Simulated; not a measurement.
# SrCuB5: a trial structure relaxed

Where does this trial cell of SrCuB5 go when cell and atoms are let free?

Program: an electronic-structure code. Level of theory: DFT PBE, scalar-relativistic, plane waves, PAW. These are calculated values, not measurements.

### 1 The structure to begin with

It takes space group P3 (No. 143, trigonal). The conventional cell has a = 4.159 Å, b = 4.159 Å, c = 4.650 Å, α = 90.00°, β = 90.00°, γ = 120.00°. Sr (site symmetry 3) has 4 B at 1.98 to 2.41 Å as nearest neighbours. Cu (site symmetry 3) has 9 B at 1.96 to 2.51 Å as nearest neighbours. Around B (site symmetry 1) lie 6 B at 1.71 to 2.48 Å and 1 Cu at 1.96 Å and 1 Sr at 2.41 Å. B (site symmetry 3) has 3 B at 2.22 Å and 3 Cu at 2.41 Å as nearest neighbours. B (site symmetry 3) is surrounded by 3 B at 1.71 Å and 1 Sr at 1.98 Å.

As a file:

```xyz
7
Lattice="4.1594 0.0000 0.0000 -2.0797 3.6021 0.0000 0.0000 0.0000 4.6504" Properties=species:S:1:pos:R:3 pbc="T T T"
Sr    2.0797    1.2007    3.2824
Cu    0.0000    0.0000    2.0409
B     0.8560    3.5510    0.5085
B    -1.4236    2.5680    0.5085
B     0.5676    1.0853    0.5085
B     0.0000    2.4014    2.2037
B     2.0797    1.2007    1.3036
```

The cell is invented: random cell by space group and Wyckoff sites (P3, No. 143). The dimensions are guesses.

### 2 A first look at the guess

Contents of input.yaml:

```yaml
crystal:
  lattice:
    - [4.15939883, 0.0, 0.0]
    - [-2.07969941, 3.60214505, 0.0]
    - [0.0, 0.0, 4.65044751]
  atoms:
    - { symbol: Sr, position: [0.66666667, 0.33333333, 0.70581495] }
    - { symbol: Cu, position: [0.0, 0.0, 0.43886329] }
    - { symbol: B, position: [0.6987091, 0.98580748, 0.10935103] }
    - { symbol: B, position: [0.01419252, 0.71290163, 0.10935103] }
    - { symbol: B, position: [0.28709837, 0.3012909, 0.10935103] }
    - { symbol: B, position: [0.33333333, 0.66666667, 0.47385977] }
    - { symbol: B, position: [0.66666667, 0.33333333, 0.28032258] }
basis:
  ecutwfc: 420
kpoints:
  mp_grid: { grid: [6, 6, 4] }
hamiltonian:
  xc: pbe
scf:
  occupations: { method: gaussian, width: 0.1 }
  lower_state_search: "off"
output:
  forces: true
  stress: true
  eigenvalues: true
```

Command:

```
dft run input.yaml --threads 1 --pin off --max-ram 2560MiB --backend cpu --events-out ev --progress --plain --runs-dir out
```

The program printed (excerpt; [...] marks lines left out):

```text
Warning: RAYON_NUM_THREADS=1 ignored (pool sized by the plan → 1); use --threads N
[...]
Pseudopotentials: kind: paw
Pseudopotential: Sr, paw, valence charge 10, recommended cutoff 420 eV (normal), Sr.paw
Pseudopotential: Cu, paw, valence charge 19, recommended cutoff 420 eV (normal), Cu.paw
Pseudopotential: B, paw, valence charge 3, recommended cutoff 420 eV (normal), B.paw
Functional definition: PBE
[...]
Crystal: 7 atoms, lattice volume = 69.677 Å³
Basis set: ecut = 420 eV, 1329 PW (Γ), exchange–correlation on 60×60×64 points (8 copies of the dense FFT grid, shifted against one another)
Bands: 29, of which v1, the nominal top of the filled ones, is band 22 counted from 1 (21 counted from 0)
Symmetry: 3 space group operations
[...]
Free energy (F): -10936.446436 eV
[...]
E sigma→0 (E₀):  -10936.438022 eV
Entropy (-TS):   -0.016828 eV (-2.404 meV/atom)
Fermi energy:    12.266993 eV
[...]
--- Forces (eV/Å), atoms counted from 1 ---
  atom   1  Sr     0.00000000    -0.00000000     4.75594605
  atom   2  Cu     0.00000000    -0.00000000     2.02036722
  atom   3  B      0.24446012    -1.88395872     1.20156193
  atom   4  B      1.50932605     1.15368804     1.20156193
  atom   5  B     -1.75378617     0.73027068     1.20156193
  atom   6  B      0.00000000     0.00000000    -2.27465858
  atom   7  B     -0.00000000     0.00000000    -8.10628772
[...]
--- Stress (GPa, compression-positive) ---
       12.922252       0.000000       0.000000
       -0.000000      12.922252      -0.000000
        0.000000      -0.000000      59.149236
  P = ⅓ Tr σ = 28.3312 GPa (283.312 kbar)
--- Band table (eV; the first three rows and the last of 30) ---
[...]
```

It took 5.1 s on 1 thread of Intel Xeon at 2.70GHz, shared host; peak memory 0.36 GiB.

From the probe: pressure 28.3 GPa, largest force 8.11 eV/Å, gap on this mesh none (metal). A cheap, loose relaxation comes first.

(Continued in part 2 of 4.)
